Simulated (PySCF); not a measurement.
# C₂H₄BFO₃: core binding energies at several levels of theory

How much do the core binding energies of C₂H₄BFO₃ (`OB1OC[C@@H](F)O1`) depend on the level of theory, and what does each level cost?

Programs: PySCF 2.14.0, with density-fitted response routines of our own. Each step states its level of theory. These are calculated values for one molecule in the gas phase, unless marked as measured. Atoms count from 0, in the outputs and in this text.

## 1. The molecule as given

11 atoms, charge 0, multiplicity 1; geometry from: GFN2-xTB. The atoms were then displaced at random by about 0.01 Å, so the start is not that level's minimum.

Bonds of the start (Å): O0–B1 1.35, B1–O2 1.37, O2–C3 1.36, C3–C4 1.57, C4–F5 1.39, C4–O6 1.38, O6–B1 1.37, O0–H7 0.95, C3–H8 1.10, C3–H9 1.11, C4–H10 1.09.

## 2. Relaxing the molecule at PBE0-D3(BJ)/def2-SVP

The job: settings as JSON, then the geometry in Å.

```
{"job": {"xc": "PBE0", "basis": "def2-SVP", "d3": "d3bj", "grid": 1, "shake": 0.01, "kind": "geom"}, "charge": 0, "multiplicity": 1}
O      2.252620     0.431270    -1.075190
B      1.053400     0.143520    -0.531930
O      0.819760    -0.080470     0.804110
C     -0.486860    -0.392260     0.994460
C     -1.148390    -0.251760    -0.419470
F     -1.988680     0.852330    -0.425490
O     -0.088330    -0.029350    -1.270530
H      2.975920     0.535580    -0.467660
H     -0.608420    -1.409300     1.399510
H     -0.975510     0.310020     1.707770
H     -1.767390    -1.095490    -0.731240
```

Run with:

```console
$ OMP_NUM_THREADS=1 python probes_run.py task.json out
```

The driver reads the jobs from task.json and runs them one after another.

The log of the run:

```text
step   0  E = -428.35926556  max force = 0.040962
step   1  E = -428.35825753  max force = 0.023990
step   2  E = -428.36195251  max force = 0.007764
step   3  E = -428.36276853  max force = 0.005066
step   4  E = -428.36297732  max force = 0.001797
step   5  E = -428.36300824  max force = 0.000952
step   6  E = -428.36301491  max force = 0.000243
optimisation converged
```

It took 40 s on 1 thread of Arm Neoverse V1, shared host; peak memory 0.51 GiB.

Along the way: (the energy doesn't fall at every step)

```csv
step,energy from step 0 (eV),largest force component (eV/Å)
0,0.0000,2.1064
1,0.0274,1.2336
2,-0.0731,0.3992
3,-0.0953,0.2605
4,-0.1010,0.0924
5,-0.1018,0.0490
6,-0.1020,0.0125
```

Close pairs (by a distance rule), those that changed most:

```csv
bond,before (Å),after (Å),change (Å)
O2–C3,1.357,1.411,+0.055
C3–C4,1.567,1.537,-0.031
C4–F5,1.387,1.366,-0.022
C3–H9,1.114,1.100,-0.014
O0–H7,0.950,0.962,+0.012
C4–H10,1.092,1.102,+0.010
B1–O6,1.371,1.380,+0.009
C4–O6,1.377,1.382,+0.005
```

The end geometry stands in the next job.

```csv
at the end point,value
point group (found at 0.08 Å tolerance),C1
"rotational constants (GHz, main isotopes)","5.426, 2.233, 1.786"
dipole moment (D),2.68
```

## 3. X-ray photoelectron lines: SCAN, X2C

The job: settings as JSON, then the geometry in Å.

```
{"job": {"kind": "xps"}, "charge": 0, "multiplicity": 1}
O      2.431280    -0.829902     0.059787
B      1.138019    -0.462023     0.045164
O      0.622814     0.637290     0.680904
C     -0.773164     0.621790     0.473151
C     -1.010493    -0.483064    -0.567937
F     -1.261308     0.072244    -1.790415
O      0.173934    -1.193708    -0.617999
H      2.973360    -0.228504     0.579469
H     -1.294065     0.408175     1.421300
H     -1.121748     1.590108     0.084312
H     -1.851582    -1.157812    -0.339208
```

Level: delta-SCF UKS SCAN, pcX-2 on the ionised atom, pcseg-1 elsewhere, spin-free X2C.

The log of the run:

```text
ground state, core basis on atom 0 (O), 149 functions
  cycle   1  E = -429.01413486  |g| = 1.08e+00
  cycle   2  E = -428.63930710  |g| = 1.80e+00
  cycle   3  E = -429.20912180  |g| = 1.24e-01
  cycle   4  E = -429.21164895  |g| = 6.80e-02
  cycle   5  E = -429.21251017  |g| = 1.99e-02
  cycle   6  E = -429.21256998  |g| = 7.54e-03
  cycle   7  E = -429.21258067  |g| = 1.80e-03
  cycle   8  E = -429.21258114  |g| = 8.95e-04
  cycle   9  E = -429.21258196  |g| = 2.16e-04
  E(ground) = -429.22377022 Eh
hole in O 1s of atom 0
  cycle   1  E = -408.58644855  |g| = 2.21e+00
  cycle   2  E = -406.99275033  |g| = 2.55e+00
  cycle   3  E = -409.11873823  |g| = 8.04e-01
  cycle   4  E = -409.33286730  |g| = 3.92e-01
  cycle   5  E = -409.37291931  |g| = 1.54e-01
  cycle   6  E = -409.37975187  |g| = 6.65e-02
  cycle   7  E = -409.38137391  |g| = 2.00e-02
  cycle   8  E = -409.38150532  |g| = 7.23e-03
  cycle   9  E = -409.38152695  |g| = 2.15e-03
  cycle  10  E = -409.38152767  |g| = 1.37e-03
  cycle  11  E = -409.38152843  |g| = 3.58e-04
  E(ion) = -409.39270739 Eh   <S^2> = 0.7608   hole on atom = 1.000   binding energy = 539.631 eV
ground state, core basis on atom 1 (B), 149 functions
  cycle   1  E = -429.18428330  |g| = 8.86e-02
  cycle   2  E = -429.18260767  |g| = 1.24e-01
  cycle   3  E = -429.18536032  |g| = 1.66e-02
  cycle   4  E = -429.18539270  |g| = 9.80e-03
  cycle   5  E = -429.18540985  |g| = 2.23e-03
  cycle   6  E = -429.18541014  |g| = 3.95e-04
  E(ground) = -429.19978505 Eh
hole in B 1s of atom 1
  cycle   1  E = -421.51407273  |g| = 1.18e+00
  cycle   2  E = -420.33523897  |g| = 1.89e+00
  cycle   3  E = -421.78471826  |g| = 5.18e-01
  cycle   4  E = -421.86568582  |g| = 2.80e-01
  cycle   5  E = -421.88713460  |g| = 1.09e-01
  cycle   6  E = -421.89085275  |g| = 4.63e-02
  cycle   7  E = -421.89159615  |g| = 1.87e-02
  cycle   8  E = -421.89173448  |g| = 5.04e-03
  cycle   9  E = -421.89175024  |g| = 1.62e-03
  cycle  10  E = -421.89175248  |g| = 1.51e-03
  cycle  11  E = -421.89175360  |g| = 5.88e-04
  cycle  12  E = -421.89175360  |g| = 4.52e-04
  E(ion) = -421.90544981 Eh   <S^2> = 0.7707   hole on atom = 1.000   binding energy = 198.489 eV
ground state, core basis on atom 2 (O), 149 functions
  cycle   1  E = -429.21305748  |g| = 9.99e-02
  cycle   2  E = -429.21227011  |g| = 7.99e-02
  cycle   3  E = -429.21275527  |g| = 5.95e-02
  cycle   4  E = -429.21335278  |g| = 5.28e-03
  cycle   5  E = -429.21335713  |g| = 1.20e-03
  cycle   6  E = -429.21335879  |g| = 3.48e-04
  E(ground) = -429.22462256 Eh
hole in O 1s of atom 2
  cycle   1  E = -408.58529145  |g| = 2.23e+00
  cycle   2  E = -407.97845987  |g| = 2.30e+00
  cycle   3  E = -409.29588003  |g| = 5.47e-01
  cycle   4  E = -409.34364670  |g| = 3.82e-01
  cycle   5  E = -409.39580852  |g| = 6.82e-02
  cycle   6  E = -409.39727291  |g| = 2.48e-02
  cycle   7  E = -409.39751171  |g| = 6.45e-03
  cycle   8  E = -409.39752098  |g| = 4.02e-03
  cycle   9  E = -409.39752828  |g| = 8.20e-04
  cycle  10  E = -409.39752841  |g| = 2.39e-04
  E(ion) = -409.40898128 Eh   <S^2> = 0.7618   hole on atom = 1.000   binding energy = 539.211 eV
ground state, core basis on atom 3 (C), 149 functions
  cycle   1  E = -429.18539527  |g| = 8.74e-02
  cycle   2  E = -429.18334418  |g| = 1.25e-01
  cycle   3  E = -429.18611488  |g| = 2.27e-02
  cycle   4  E = -429.18619492  |g| = 1.00e-02
  cycle   5  E = -429.18621138  |g| = 1.15e-03
  cycle   6  E = -429.18621271  |g| = 3.72e-04
  E(ground) = -429.20024002 Eh
hole in C 1s of atom 3
  cycle   1  E = -417.86722198  |g| = 1.51e+00
  cycle   2  E = -416.16054400  |g| = 2.41e+00
  cycle   3  E = -418.25864438  |g| = 6.33e-01
  cycle   4  E = -418.35162835  |g| = 4.31e-01
  cycle   5  E = -418.41486244  |g| = 1.02e-01
  cycle   6  E = -418.41819695  |g| = 3.96e-02
  cycle   7  E = -418.41877286  |g| = 1.15e-02
  cycle   8  E = -418.41883379  |g| = 5.24e-03
  cycle   9  E = -418.41885012  |g| = 3.14e-03
  cycle  10  E = -418.41885626  |g| = 1.99e-03
  cycle  11  E = -418.41885835  |g| = 5.33e-04
  cycle  12  E = -418.41885882  |g| = 2.84e-04
  E(ion) = -418.43225152 Eh   <S^2> = 0.7731   hole on atom = 1.000   binding energy = 293.012 eV
ground state, core basis on atom 4 (C), 149 functions
  cycle   1  E = -429.19062734  |g| = 5.98e-02
  cycle   2  E = -429.19060500  |g| = 2.50e-02
  cycle   3  E = -429.19058630  |g| = 2.77e-02
  cycle   4  E = -429.19072373  |g| = 3.21e-03
  cycle   5  E = -429.19072569  |g| = 1.12e-03
  cycle   6  E = -429.19072671  |g| = 2.73e-04
  E(ground) = -429.20435646 Eh
hole in C 1s of atom 4
  cycle   1  E = -417.80200397  |g| = 1.50e+00
  cycle   2  E = -413.94449263  |g| = 2.97e+00
  cycle   3  E = -417.94167240  |g| = 1.00e+00
  cycle   4  E = -418.27254806  |g| = 4.61e-01
  cycle   5  E = -418.33747108  |g| = 1.72e-01
  cycle   6  E = -418.34452856  |g| = 8.66e-02
  cycle   7  E = -418.34703618  |g| = 2.14e-02
  cycle   8  E = -418.34720169  |g| = 9.33e-03
  cycle   9  E = -418.34723547  |g| = 3.42e-03
  cycle  10  E = -418.34724327  |g| = 1.27e-03
  cycle  11  E = -418.34724361  |g| = 8.52e-04
  cycle  12  E = -418.34724453  |g| = 4.74e-04
  E(ion) = -418.36116356 Eh   <S^2> = 0.7725   hole on atom = 1.000   binding energy = 295.058 eV
ground state, core basis on atom 5 (F), 149 functions
  cycle   1  E = -429.22722700  |g| = 1.17e-01
  cycle   2  E = -429.22687856  |g| = 6.13e-02
  cycle   3  E = -429.22679082  |g| = 6.65e-02
  cycle   4  E = -429.22740773  |g| = 5.02e-03
  cycle   5  E = -429.22741266  |g| = 1.00e-03
  cycle   6  E = -429.22741238  |g| = 3.26e-04
  E(ground) = -429.24379440 Eh
hole in F 1s of atom 5
  cycle   1  E = -402.87081546  |g| = 2.58e+00
  cycle   2  E = -402.52350712  |g| = 2.29e+00
  cycle   3  E = -403.59911561  |g| = 6.42e-01
  cycle   4  E = -403.67688418  |g| = 4.67e-01
  cycle   5  E = -403.75793485  |g| = 7.50e-02
  cycle   6  E = -403.75952070  |g| = 4.09e-02
  cycle   7  E = -403.76019305  |g| = 9.45e-03
  cycle   8  E = -403.76022079  |g| = 3.78e-03
  cycle   9  E = -403.76022551  |g| = 1.14e-03
  cycle  10  E = -403.76022635  |g| = 5.80e-04
  cycle  11  E = -403.76022651  |g| = 1.37e-04
  E(ion) = -403.78260086 Eh   <S^2> = 0.7572   hole on atom = 1.000   binding energy = 692.834 eV
ground state, core basis on atom 6 (O), 149 functions
  cycle   1  E = -429.21253686  |g| = 1.18e-01
  cycle   2  E = -429.21027998  |g| = 1.40e-01
  cycle   3  E = -429.21311543  |g| = 4.46e-02
  cycle   4  E = -429.21342339  |g| = 1.08e-02
  cycle   5  E = -429.21344487  |g| = 1.66e-03
  cycle   6  E = -429.21344423  |g| = 3.19e-04
  E(ground) = -429.22504757 Eh
hole in O 1s of atom 6
  cycle   1  E = -408.58312397  |g| = 2.23e+00
  cycle   2  E = -407.98170198  |g| = 2.30e+00
  cycle   3  E = -409.27534698  |g| = 6.03e-01
  cycle   4  E = -409.33160537  |g| = 4.35e-01
  cycle   5  E = -409.39378691  |g| = 6.29e-02
  cycle   6  E = -409.39475679  |g| = 3.33e-02
  cycle   7  E = -409.39517111  |g| = 9.12e-03
  cycle   8  E = -409.39519656  |g| = 4.10e-03
  cycle   9  E = -409.39520435  |g| = 1.05e-03
  cycle  10  E = -409.39520473  |g| = 6.42e-04
  cycle  11  E = -409.39520413  |g| = 1.49e-04
  E(ion) = -409.40658417 Eh   <S^2> = 0.7613   hole on atom = 1.000   binding energy = 539.288 eV
```

It took 51 s on 1 thread of Arm Neoverse V1, shared host; peak memory 0.51 GiB.

Binding energies by hole, beside the orbital energy of the ground state; the difference holds orbital relaxation and, for a density functional, its self-interaction error:

```csv
hole,stands for,environment,ΔSCF (eV),−ε (eV),⟨S²⟩
O1s on O0,O0,"oxygen bonded to B, H",539.63,517.3,0.761
B1s on B1,B1,"boron bonded to 3 O, in a 5-membered ring",198.49,181.8,0.771
O1s on O2,O2,"oxygen bonded to C, B, in a 5-membered ring",539.21,517.3,0.762
C1s on C3,C3,sp3 CH2 bonded to O,293.01,275.7,0.773
C1s on C4,C4,sp3 CH bonded to F and O,295.06,277.5,0.773
F1s on F5,F5,fluorine on an sp3 carbon,692.83,666.8,0.757
O1s on O6,O6,"oxygen bonded to C, B, in a 5-membered ring",539.29,517.4,0.761
```

## 4. Core holes by ΔSCF: B3LYP, X2C

The job, as its differences from that of step 3:

```diff
@@ -1,2 +1,2 @@
-{"job": {"kind": "xps"}, "charge": 0, "multiplicity": 1}
+{"job": {"kind": "xps", "xc": "B3LYP"}, "charge": 0, "multiplicity": 1}
 O      2.431280    -0.829902     0.059787
```

With the program's defaults for keys left out, this is: delta-SCF UKS B3LYP, pcX-2 on the ionised atom, pcseg-1 elsewhere, spin-free X2C.

The log of the run:

```text
ground state, core basis on atom 0 (O), 149 functions
  cycle   1  E = -429.16572836  |g| = 1.09e+00
  cycle   2  E = -428.87490907  |g| = 1.69e+00
  cycle   3  E = -429.37114320  |g| = 7.51e-02
  cycle   4  E = -429.37194000  |g| = 4.92e-02
  cycle   5  E = -429.37238999  |g| = 1.21e-02
  cycle   6  E = -429.37241259  |g| = 4.21e-03
  cycle   7  E = -429.37241721  |g| = 4.54e-04
  E(ground) = -429.37179126 Eh
hole in O 1s of atom 0
  cycle   1  E = -408.75829161  |g| = 2.23e+00
  cycle   2  E = -408.57821656  |g| = 2.04e+00
  cycle   3  E = -409.51960958  |g| = 3.13e-01
  cycle   4  E = -409.53233830  |g| = 2.05e-01
  cycle   5  E = -409.54765670  |g| = 2.84e-02
  cycle   6  E = -409.54786610  |g| = 1.49e-02
  cycle   7  E = -409.54794555  |g| = 3.96e-03
  cycle   8  E = -409.54795130  |g| = 1.19e-03
  cycle   9  E = -409.54795242  |g| = 4.02e-04
  E(ion) = -409.54737422 Eh   <S^2> = 0.7562   hole on atom = 1.000   binding energy = 539.450 eV
ground state, core basis on atom 1 (B), 149 functions
  cycle   1  E = -429.34692185  |g| = 4.97e-02
  cycle   2  E = -429.34668934  |g| = 5.44e-02
  cycle   3  E = -429.34719848  |g| = 1.20e-02
  cycle   4  E = -429.34721945  |g| = 4.65e-03
  cycle   5  E = -429.34722324  |g| = 9.52e-04
  cycle   6  E = -429.34722334  |g| = 1.46e-04
  E(ground) = -429.34689273 Eh
hole in B 1s of atom 1
  cycle   1  E = -421.65640405  |g| = 1.19e+00
  cycle   2  E = -421.16101750  |g| = 1.50e+00
  cycle   3  E = -421.98391670  |g| = 3.72e-01
  cycle   4  E = -422.02828867  |g| = 1.73e-01
  cycle   5  E = -422.03791909  |g| = 5.88e-02
  cycle   6  E = -422.03903156  |g| = 2.39e-02
  cycle   7  E = -422.03924563  |g| = 5.21e-03
  cycle   8  E = -422.03925683  |g| = 1.47e-03
  cycle   9  E = -422.03925794  |g| = 8.55e-04
  cycle  10  E = -422.03925935  |g| = 4.93e-04
  E(ion) = -422.03893436 Eh   <S^2> = 0.7590   hole on atom = 1.000   binding energy = 198.860 eV
ground state, core basis on atom 2 (O), 149 functions
  cycle   1  E = -429.37236401  |g| = 6.87e-02
  cycle   2  E = -429.37217820  |g| = 4.35e-02
  cycle   3  E = -429.37228245  |g| = 3.61e-02
  cycle   4  E = -429.37250051  |g| = 2.99e-03
  cycle   5  E = -429.37250261  |g| = 4.52e-04
  E(ground) = -429.37208014 Eh
hole in O 1s of atom 2
  cycle   1  E = -408.75675897  |g| = 2.24e+00
  cycle   2  E = -408.33846901  |g| = 2.21e+00
  cycle   3  E = -409.51105083  |g| = 4.10e-01
  cycle   4  E = -409.53731942  |g| = 2.75e-01
  cycle   5  E = -409.56443812  |g| = 4.01e-02
  cycle   6  E = -409.56494066  |g| = 1.18e-02
  cycle   7  E = -409.56499445  |g| = 2.30e-03
  cycle   8  E = -409.56499618  |g| = 1.32e-03
  cycle   9  E = -409.56499645  |g| = 3.19e-04
  E(ion) = -409.56459012 Eh   <S^2> = 0.7567   hole on atom = 1.000   binding energy = 538.989 eV
ground state, core basis on atom 3 (C), 149 functions
  cycle   1  E = -429.34609281  |g| = 6.23e-02
  cycle   2  E = -429.34541359  |g| = 7.83e-02
  cycle   3  E = -429.34646244  |g| = 1.46e-02
  cycle   4  E = -429.34649399  |g| = 5.97e-03
  cycle   5  E = -429.34650059  |g| = 6.29e-04
  cycle   6  E = -429.34650181  |g| = 1.40e-04
  E(ground) = -429.34631558 Eh
hole in C 1s of atom 3
  cycle   1  E = -418.03065833  |g| = 1.51e+00
  cycle   2  E = -417.15967825  |g| = 2.01e+00
  cycle   3  E = -418.51673613  |g| = 3.92e-01
  cycle   4  E = -418.55435708  |g| = 2.47e-01
  cycle   5  E = -418.57506892  |g| = 4.52e-02
  cycle   6  E = -418.57574192  |g| = 1.84e-02
  cycle   7  E = -418.57586825  |g| = 3.93e-03
  cycle   8  E = -418.57587593  |g| = 1.44e-03
  cycle   9  E = -418.57587848  |g| = 6.06e-04
  cycle  10  E = -418.57587790  |g| = 3.17e-04
  E(ion) = -418.57571862 Eh   <S^2> = 0.7612   hole on atom = 1.000   binding energy = 293.083 eV
ground state, core basis on atom 4 (C), 149 functions
  cycle   1  E = -429.35031530  |g| = 4.93e-02
  cycle   2  E = -429.35022434  |g| = 3.72e-02
  cycle   3  E = -429.35043052  |g| = 1.66e-02
  cycle   4  E = -429.35047549  |g| = 3.67e-03
  cycle   5  E = -429.35047694  |g| = 3.67e-04
  E(ground) = -429.35041132 Eh
hole in C 1s of atom 4
  cycle   1  E = -417.96539146  |g| = 1.51e+00
  cycle   2  E = -415.85176215  |g| = 2.58e+00
  cycle   3  E = -418.33830380  |g| = 6.44e-01
  cycle   4  E = -418.46106818  |g| = 3.60e-01
  cycle   5  E = -418.50250655  |g| = 8.28e-02
  cycle   6  E = -418.50457909  |g| = 3.43e-02
  cycle   7  E = -418.50496826  |g| = 9.44e-03
  cycle   8  E = -418.50500672  |g| = 3.79e-03
  cycle   9  E = -418.50501508  |g| = 1.85e-03
  cycle  10  E = -418.50501660  |g| = 8.32e-04
  cycle  11  E = -418.50501832  |g| = 1.56e-04
  E(ion) = -418.50494248 Eh   <S^2> = 0.7617   hole on atom = 1.000   binding energy = 295.120 eV
ground state, core basis on atom 5 (F), 149 functions
  cycle   1  E = -429.39396820  |g| = 8.52e-02
  cycle   2  E = -429.39366657  |g| = 5.97e-02
  cycle   3  E = -429.39396542  |g| = 3.89e-02
  cycle   4  E = -429.39417658  |g| = 3.20e-03
  cycle   5  E = -429.39417937  |g| = 7.97e-04
  cycle   6  E = -429.39417841  |g| = 1.72e-04
  E(ground) = -429.39395833 Eh
hole in F 1s of atom 5
  cycle   1  E = -403.04851406  |g| = 2.60e+00
  cycle   2  E = -402.92598155  |g| = 2.20e+00
  cycle   3  E = -403.86987132  |g| = 4.66e-01
  cycle   4  E = -403.89190357  |g| = 3.76e-01
  cycle   5  E = -403.94396739  |g| = 4.08e-02
  cycle   6  E = -403.94442909  |g| = 2.11e-02
  cycle   7  E = -403.94460795  |g| = 4.42e-03
  cycle   8  E = -403.94461283  |g| = 1.42e-03
  cycle   9  E = -403.94461454  |g| = 3.80e-04
  E(ion) = -403.94445373 Eh   <S^2> = 0.7550   hole on atom = 1.000   binding energy = 692.516 eV
ground state, core basis on atom 6 (O), 149 functions
  cycle   1  E = -429.37225729  |g| = 7.76e-02
  cycle   2  E = -429.37169460  |g| = 7.52e-02
  cycle   3  E = -429.37247228  |g| = 2.86e-02
  cycle   4  E = -429.37260148  |g| = 5.21e-03
  cycle   5  E = -429.37260753  |g| = 8.73e-04
  cycle   6  E = -429.37260571  |g| = 1.35e-04
  E(ground) = -429.37232204 Eh
hole in O 1s of atom 6
  cycle   1  E = -408.75618018  |g| = 2.24e+00
  cycle   2  E = -408.33406317  |g| = 2.22e+00
  cycle   3  E = -409.50048576  |g| = 4.44e-01
  cycle   4  E = -409.52978903  |g| = 3.13e-01
  cycle   5  E = -409.56219124  |g| = 3.83e-02
  cycle   6  E = -409.56258645  |g| = 1.65e-02
  cycle   7  E = -409.56268662  |g| = 4.25e-03
  cycle   8  E = -409.56269373  |g| = 1.48e-03
  cycle   9  E = -409.56269464  |g| = 3.31e-04
  E(ion) = -409.56235967 Eh   <S^2> = 0.7566   hole on atom = 1.000   binding energy = 539.057 eV
```

Wall time 60 s (1 thread of Arm Neoverse V1, shared host); peak memory 0.59 GiB.

The holes in one table. −ε is the ground-state orbital energy:

```csv
hole,stands for,environment,ΔSCF (eV),−ε (eV),⟨S²⟩
O1s on O0,O0,"oxygen bonded to B, H",539.45,521.5,0.756
B1s on B1,B1,"boron bonded to 3 O, in a 5-membered ring",198.86,185.6,0.759
O1s on O2,O2,"oxygen bonded to C, B, in a 5-membered ring",538.99,521.6,0.757
C1s on C3,C3,sp3 CH2 bonded to O,293.08,279.0,0.761
C1s on C4,C4,sp3 CH bonded to F and O,295.12,280.9,0.762
F1s on F5,F5,fluorine on an sp3 carbon,692.52,672.2,0.755
O1s on O6,O6,"oxygen bonded to C, B, in a 5-membered ring",539.06,521.6,0.757
```

[end of part 1 of 4]
